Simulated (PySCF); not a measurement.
# CH5B2FOS: electronic excitations at several levels of theory, part 2 of 2

PySCF 2.14.0. Atoms count from 0.

## 9. Excited states and response: wB97X-D/def2-SVPD

Job settings and geometry (Å):

```
{"job": {"kind": "uv", "xc": "wB97X-D", "basis": "def2-SVPD", "ip": true}, "charge": 0, "multiplicity": 1}
B      2.916890     0.020510     0.384196
O      1.595283     0.202902     0.321952
B      0.269074     0.353061     0.276593
S     -0.774672    -1.102293     0.028331
C     -2.412518    -0.329876     0.143782
F     -2.746028    -0.024521     1.423824
H      3.557069     0.073683    -0.641319
H      3.423146    -0.189727     1.462824
H     -0.229608     1.447578     0.383506
H     -3.128296    -1.063579    -0.258703
H     -2.432209     0.586868    -0.464845
```

With the program's defaults for keys left out, this is: TDDFT wB97X-D/def2-SVPD, vertical, gas phase, core orbitals frozen in the response.

The program printed:

```text
coarse grid: 10160 points
cycle   1  E = -663.5696455464  dE =  6.859e-01  |g| = 7.566e-01  |ddm| = 4.207e+00
cycle   2  E = -663.5365078092  dE =  3.314e-02  |g| = 9.309e-01  |ddm| = 1.461e+00
cycle   3  E = -663.6885422633  dE = -1.520e-01  |g| = 6.183e-02  |ddm| = 7.515e-01
cycle   4  E = -663.6893490939  dE = -8.068e-04  |g| = 3.595e-02  |ddm| = 1.489e-01
cycle   5  E = -663.6896693389  dE = -3.202e-04  |g| = 7.212e-03  |ddm| = 5.228e-02
cycle   6  E = -663.6896814484  dE = -1.211e-05  |g| = 3.087e-03  |ddm| = 1.509e-02
cycle   7  E = -663.6896835993  dE = -2.151e-06  |g| = 6.068e-04  |ddm| = 5.507e-03
final grid: 95048 points
cycle   8  E = -663.7685064697  dE = -8.874e-05  |g| = 6.786e-03  |ddm| = 1.174e-01
cycle   9  E = -663.7685068699  dE = -4.002e-07  |g| = 7.380e-03  |ddm| = 2.015e-02
cycle  10  E = -663.7685151070  dE = -8.237e-06  |g| = 4.901e-04  |ddm| = 4.628e-03
cycle  11  E = -663.7685151928  dE = -8.587e-08  |g| = 2.073e-04  |ddm| = 1.774e-03
cycle  12  E = -663.7685152076  dE = -1.473e-08  |g| = 6.596e-05  |ddm| = 5.651e-04
cycle  13  E = -663.7685152089  dE = -1.356e-09  |g| = 2.778e-05  |ddm| = 1.298e-04
cycle  14  E = -663.7685152092  dE = -2.788e-10  |g| = 9.347e-06  |ddm| = 5.133e-05
converged SCF energy = -663.7685152092

Static polarisability (au): isotropic 69.457, principal 54.838 59.497 94.037

Singlet excitations
state   eV       nm        f      main configurations
  1   5.9700    207.7   0.00024   H->L 0.49, H-2->L 0.46
  2   6.4336    192.7   0.17352   H->L+1 0.84
  3   6.7001    185.0   0.03097   H-1->L+1 0.62, H->L+3 0.09
  4   6.7930    182.5   0.00205   H->L+3 0.31, H-1->L+1 0.23, H->L+2 0.22
  5   7.4662    166.1   0.00112   H->L 0.46, H-2->L 0.41
  6   7.6751    161.5   0.09557   H->L+2 0.41, H->L+3 0.39
  7   7.8270    158.4   0.29004   H-1->L 0.83
  8   8.0343    154.3   0.14321   H-1->L+3 0.31, H-2->L+1 0.27, H-1->L+2 0.21
  9   8.2188    150.9   0.01903   H-3->L+1 0.59, H-2->L+1 0.21
 10   8.2626    150.1   0.01338   H->L+4 0.36, H-2->L+1 0.21, H-3->L+1 0.13

Triplet excitations (Tamm-Dancoff, eV): 5.5176 5.5448 6.2315 6.3591
Vertical ionisation energy (delta-SCF) = 10.0228 eV
```

Run time: 74 s. Hardware: 1 thread of Arm Neoverse V2, shared host; peak memory 0.84 GiB.

Key values: HOMO -9.69 eV, LUMO 0.95 eV; lowest singlet 5.97 eV.

## 10. Ultraviolet spectrum: LC-wPBE/def2-SVPD

Settings changed since step 9:

```diff
@@ -1,2 +1,2 @@
-{"job": {"kind": "uv", "xc": "wB97X-D", "basis": "def2-SVPD", "ip": true}, "charge": 0, "multiplicity": 1}
+{"job": {"kind": "uv", "xc": "LC-wPBE", "basis": "def2-SVPD", "ip": true}, "charge": 0, "multiplicity": 1}
 B      2.916890     0.020510     0.384196
```

With the program's defaults for keys left out, this is: TDDFT LC-wPBE/def2-SVPD, vertical, gas phase, core orbitals frozen in the response.

The program printed:

```text
coarse grid: 10160 points
cycle   1  E = -663.3354838276  dE =  7.600e-01  |g| = 7.722e-01  |ddm| = 4.167e+00
cycle   2  E = -663.3424209039  dE = -6.937e-03  |g| = 8.500e-01  |ddm| = 1.529e+00
cycle   3  E = -663.4667590105  dE = -1.243e-01  |g| = 6.719e-02  |ddm| = 7.104e-01
cycle   4  E = -663.4679314070  dE = -1.172e-03  |g| = 3.409e-02  |ddm| = 1.673e-01
cycle   5  E = -663.4682599150  dE = -3.285e-04  |g| = 7.111e-03  |ddm| = 6.027e-02
cycle   6  E = -663.4682775497  dE = -1.763e-05  |g| = 3.191e-03  |ddm| = 2.081e-02
cycle   7  E = -663.4682801658  dE = -2.616e-06  |g| = 9.649e-04  |ddm| = 6.259e-03
final grid: 95048 points
cycle   8  E = -663.5697525817  dE = -3.638e-05  |g| = 1.022e-02  |ddm| = 5.789e-02
cycle   9  E = -663.5697524440  dE =  1.376e-07  |g| = 1.089e-02  |ddm| = 1.715e-02
cycle  10  E = -663.5697703763  dE = -1.793e-05  |g| = 5.520e-04  |ddm| = 7.034e-03
cycle  11  E = -663.5697704711  dE = -9.480e-08  |g| = 1.703e-04  |ddm| = 1.224e-03
cycle  12  E = -663.5697704844  dE = -1.331e-08  |g| = 5.860e-05  |ddm| = 4.678e-04
cycle  13  E = -663.5697704858  dE = -1.468e-09  |g| = 2.709e-05  |ddm| = 1.404e-04
cycle  14  E = -663.5697704861  dE = -2.890e-10  |g| = 9.550e-06  |ddm| = 6.621e-05
converged SCF energy = -663.5697704861

Static polarisability (au): isotropic 67.887, principal 53.780 58.270 91.612

Singlet excitations
state   eV       nm        f      main configurations
  1   6.0138    206.2   0.00007   H-2->L 0.53, H->L 0.35
  2   6.6388    186.8   0.13940   H->L+1 0.65, H-1->L+1 0.13
  3   6.8348    181.4   0.07093   H-1->L+1 0.51, H->L+1 0.18
  4   6.9202    179.2   0.00705   H->L+3 0.27, H-1->L+1 0.16, H->L+5 0.12
  5   8.0810    153.4   0.09944   H->L+2 0.50, H->L+3 0.19
  6   8.2632    150.0   0.01127   H->L 0.52, H-2->L 0.26
  7   8.3514    148.5   0.26901   H-1->L+3 0.34, H-1->L+5 0.14
  8   8.4257    147.2   0.22770   H-1->L 0.62, H-3->L 0.10
  9   8.6010    144.2   0.00533   H-3->L+1 0.69
 10   8.6904    142.7   0.02425   H->L+4 0.39, H->L+5 0.14

Triplet excitations (Tamm-Dancoff, eV): 5.3742 5.6220 6.1671 6.3322
Vertical ionisation energy (delta-SCF) = 10.1542 eV
```

Run time: 89 s. Hardware: 1 thread of Arm Neoverse V2, shared host; peak memory 0.79 GiB.

Key values: HOMO -10.54 eV, LUMO 1.28 eV; lowest singlet 6.01 eV.

## 11. TDDFT and polarisability: PBE0/6-31G*

Settings changed since step 10:

```diff
@@ -1,2 +1,2 @@
-{"job": {"kind": "uv", "xc": "LC-wPBE", "basis": "def2-SVPD", "ip": true}, "charge": 0, "multiplicity": 1}
+{"job": {"kind": "uv", "xc": "PBE0", "basis": "6-31G*"}, "charge": 0, "multiplicity": 1}
 B      2.916890     0.020510     0.384196
```

With the program's defaults for keys left out, this is: TDDFT PBE0/6-31G*, vertical, gas phase, core orbitals frozen in the response.

The program printed:

```text
coarse grid: 10160 points
cycle   1  E = -663.6337403313  dE =  6.137e-01  |g| = 7.088e-01  |ddm| = 3.082e+00
cycle   2  E = -663.4727434320  dE =  1.610e-01  |g| = 1.174e+00  |ddm| = 1.255e+00
cycle   3  E = -663.7250380046  dE = -2.523e-01  |g| = 9.966e-02  |ddm| = 8.335e-01
cycle   4  E = -663.7268068991  dE = -1.769e-03  |g| = 4.789e-02  |ddm| = 1.243e-01
cycle   5  E = -663.7272262428  dE = -4.193e-04  |g| = 7.760e-03  |ddm| = 3.601e-02
cycle   6  E = -663.7272398691  dE = -1.363e-05  |g| = 2.257e-03  |ddm| = 1.053e-02
cycle   7  E = -663.7272412214  dE = -1.352e-06  |g| = 4.790e-04  |ddm| = 2.943e-03
final grid: 95048 points
cycle   8  E = -663.6884924783  dE = -1.908e-05  |g| = 8.625e-03  |ddm| = 2.045e-02
cycle   9  E = -663.6884806245  dE =  1.185e-05  |g| = 1.173e-02  |ddm| = 1.615e-02
cycle  10  E = -663.6885095109  dE = -2.889e-05  |g| = 1.122e-03  |ddm| = 9.275e-03
cycle  11  E = -663.6885098267  dE = -3.158e-07  |g| = 2.968e-04  |ddm| = 1.413e-03
cycle  12  E = -663.6885098457  dE = -1.902e-08  |g| = 6.377e-05  |ddm| = 3.106e-04
cycle  13  E = -663.6885098465  dE = -7.999e-10  |g| = 2.821e-05  |ddm| = 7.055e-05
converged SCF energy = -663.6885098465

Static polarisability (au): isotropic 58.809, principal 40.298 48.306 87.823

Singlet excitations
state   eV       nm        f      main configurations
  1   5.8114    213.3   0.00035   H->L 0.82, H-2->L 0.17
  2   6.4548    192.1   0.17731   H->L+1 0.88
  3   6.6935    185.2   0.01934   H-1->L+1 0.83
  4   6.8200    181.8   0.00344   H-2->L 0.67, H->L 0.14, H->L+2 0.10
  5   6.9432    178.6   0.00170   H->L+2 0.81, H-2->L 0.09
  6   7.2393    171.3   0.18098   H-1->L 0.89
  7   7.8155    158.6   0.16586   H-2->L+1 0.83, H-1->L+2 0.12
  8   7.8935    157.1   0.00357   H-3->L+1 0.93
  9   8.2727    149.9   0.02483   H-1->L+2 0.42, H-3->L 0.41, H-2->L+1 0.10
 10   8.2938    149.5   0.17997   H-3->L 0.55, H-1->L+2 0.37

Triplet excitations (Tamm-Dancoff, eV): 5.3935 5.4245 6.1613 6.3405
```

Run time: 9.6 s. Hardware: 1 thread of Arm Neoverse V2, shared host; peak memory 0.51 GiB.

In short: HOMO -7.67 eV, LUMO -0.49 eV; lowest singlet 5.81 eV.

## 12. Excited states and response: PBE0/def2-SVP

Settings changed since step 11:

```diff
@@ -1,2 +1,2 @@
-{"job": {"kind": "uv", "xc": "PBE0", "basis": "6-31G*"}, "charge": 0, "multiplicity": 1}
+{"job": {"kind": "uv", "xc": "PBE0", "basis": "def2-SVP"}, "charge": 0, "multiplicity": 1}
 B      2.916890     0.020510     0.384196
```

Method: TDDFT PBE0/def2-SVP, vertical, gas phase, core orbitals frozen in the response.

The program printed:

```text
coarse grid: 10160 points
cycle   1  E = -663.2218845066  dE =  5.726e-01  |g| = 6.946e-01  |ddm| = 3.387e+00
cycle   2  E = -663.0652940901  dE =  1.566e-01  |g| = 1.151e+00  |ddm| = 1.270e+00
cycle   3  E = -663.3093360527  dE = -2.440e-01  |g| = 9.811e-02  |ddm| = 8.301e-01
cycle   4  E = -663.3109427674  dE = -1.607e-03  |g| = 5.012e-02  |ddm| = 1.214e-01
cycle   5  E = -663.3114096163  dE = -4.668e-04  |g| = 7.040e-03  |ddm| = 3.789e-02
cycle   6  E = -663.3114193564  dE = -9.740e-06  |g| = 2.373e-03  |ddm| = 9.737e-03
final grid: 95048 points
cycle   7  E = -663.3928875827  dE = -2.728e-05  |g| = 9.637e-03  |ddm| = 2.789e-02
cycle   8  E = -663.3928735642  dE =  1.402e-05  |g| = 1.279e-02  |ddm| = 2.111e-02
cycle   9  E = -663.3929096988  dE = -3.613e-05  |g| = 1.440e-03  |ddm| = 1.169e-02
cycle  10  E = -663.3929101868  dE = -4.880e-07  |g| = 3.046e-04  |ddm| = 1.635e-03
cycle  11  E = -663.3929102086  dE = -2.178e-08  |g| = 6.273e-05  |ddm| = 3.497e-04
cycle  12  E = -663.3929102097  dE = -1.091e-09  |g| = 2.012e-05  |ddm| = 8.079e-05
cycle  13  E = -663.3929102098  dE = -1.003e-10  |g| = 5.404e-06  |ddm| = 2.477e-05
converged SCF energy = -663.3929102098

Static polarisability (au): isotropic 59.106, principal 41.223 46.921 89.173

Singlet excitations
state   eV       nm        f      main configurations
  1   5.6317    220.2   0.00032   H->L 0.83, H-2->L 0.16
  2   6.3932    193.9   0.17954   H->L+1 0.88
  3   6.6192    187.3   0.02113   H-1->L+1 0.75, H-2->L 0.11
  4   6.6430    186.6   0.00099   H-2->L 0.65, H->L 0.13, H-1->L+1 0.11
  5   7.0401    176.1   0.18739   H-1->L 0.87
  6   7.1124    174.3   0.00712   H->L+2 0.94
  7   7.7185    160.6   0.13367   H-2->L+1 0.91
  8   7.8601    157.7   0.00161   H-3->L+1 0.93
  9   8.1401    152.3   0.13842   H-3->L 0.95
 10   8.3543    148.4   0.05572   H-1->L+2 0.84

Triplet excitations (Tamm-Dancoff, eV): 5.2151 5.2910 6.0861 6.3029
```

It took 12 s on 1 thread of Arm Neoverse V2, shared host; peak memory 0.56 GiB.

Key values: HOMO -7.74 eV, LUMO -0.77 eV; lowest singlet 5.63 eV.

## 13. Run by run: electronic excitations

Excitations and ground-state properties, with basis size and wall time:

```
                run  lowest singlet (eV)  brightest (eV)      f  gap (eV)  α (Å³)  μ (D)  functions     time
      LDA/def2-SVPD                 4.60            5.68  0.261      4.54   11.38   1.44        173     77 s
      PBE/def2-SVPD                 4.73            5.79  0.248      4.68   11.20   1.41        173  1.7 min
    B3LYP/def2-SVPD                 5.44            6.09  0.181      6.42   10.63   1.46        173  1.8 min
     PBE0/def2-SVPD                 5.59            6.21  0.187      6.90   10.51   1.46        173     78 s
BHandHLYP/def2-SVPD                 6.12            7.98  0.279      8.96   10.01   1.53        173     70 s
CAM-B3LYP/def2-SVPD                 5.82            7.67  0.265      9.26   10.36   1.50        173     83 s
  wB97X-D/def2-SVPD                 5.97            7.83  0.290     10.64   10.29   1.48        173     74 s
  LC-wPBE/def2-SVPD                 6.01            8.35  0.269     11.82   10.06   1.50        173     89 s
        PBE0/6-31G*                 5.81            7.24  0.181      7.19    8.71   1.47         98    9.6 s
      PBE0/def2-SVP                 5.63            7.04  0.187      6.97    8.76   1.51        113     12 s
```

## 14. Results

What follows sums up all 2 parts.

| quantity | value |
| --- | --- |
| point group | C1 |
| rotational constants (main isotopes) | 8.56, 1.24, 1.14 GHz |
| lowest singlet (LDA/def2-SVPD) | 4.60 eV (269 nm), f = 0.001 |
| brightest single state of those computed | state 3, 5.68 eV, f = 0.261 |
| lowest triplet | 4.46 eV |
| vertical ionisation energy (ΔSCF) | 9.63 eV |
| vertical electron affinity (ΔSCF) | -0.27 eV (unbound: the value hangs on the basis) |
| range of the lowest singlet | 4.60 to 6.12 eV |

What this shows: Single values in the summary come from the first run of each kind that ended normally (LDA/def2-SVPD), which need not be the best level. Relaxing lowered the energy by 0.138 eV in 8 steps; the close pair that moved most is B0–H7, from 1.161 to 1.210 Å. The first singlet state (HOMO→LUMO 0.99) lies at 4.60 eV and is dark; of the 10 states computed, the strongest absorption comes from state 3 at 5.68 eV. The lowest triplet lies 0.14 eV below the lowest singlet (triplets in Tamm-Dancoff, singlets in full TDDFT). ΔSCF puts the ionisation energy at 9.63 eV, 2.83 eV above −ε(HOMO). The lowest singlet runs from 4.60 eV (LDA/def2-SVPD) to 6.12 eV (BHandHLYP/def2-SVPD), while the orbital gap spans 4.54 to 11.82 eV. The lowest state need not be the same one in every run. The runs solved for a few states only, so the brightest column depends on that window.
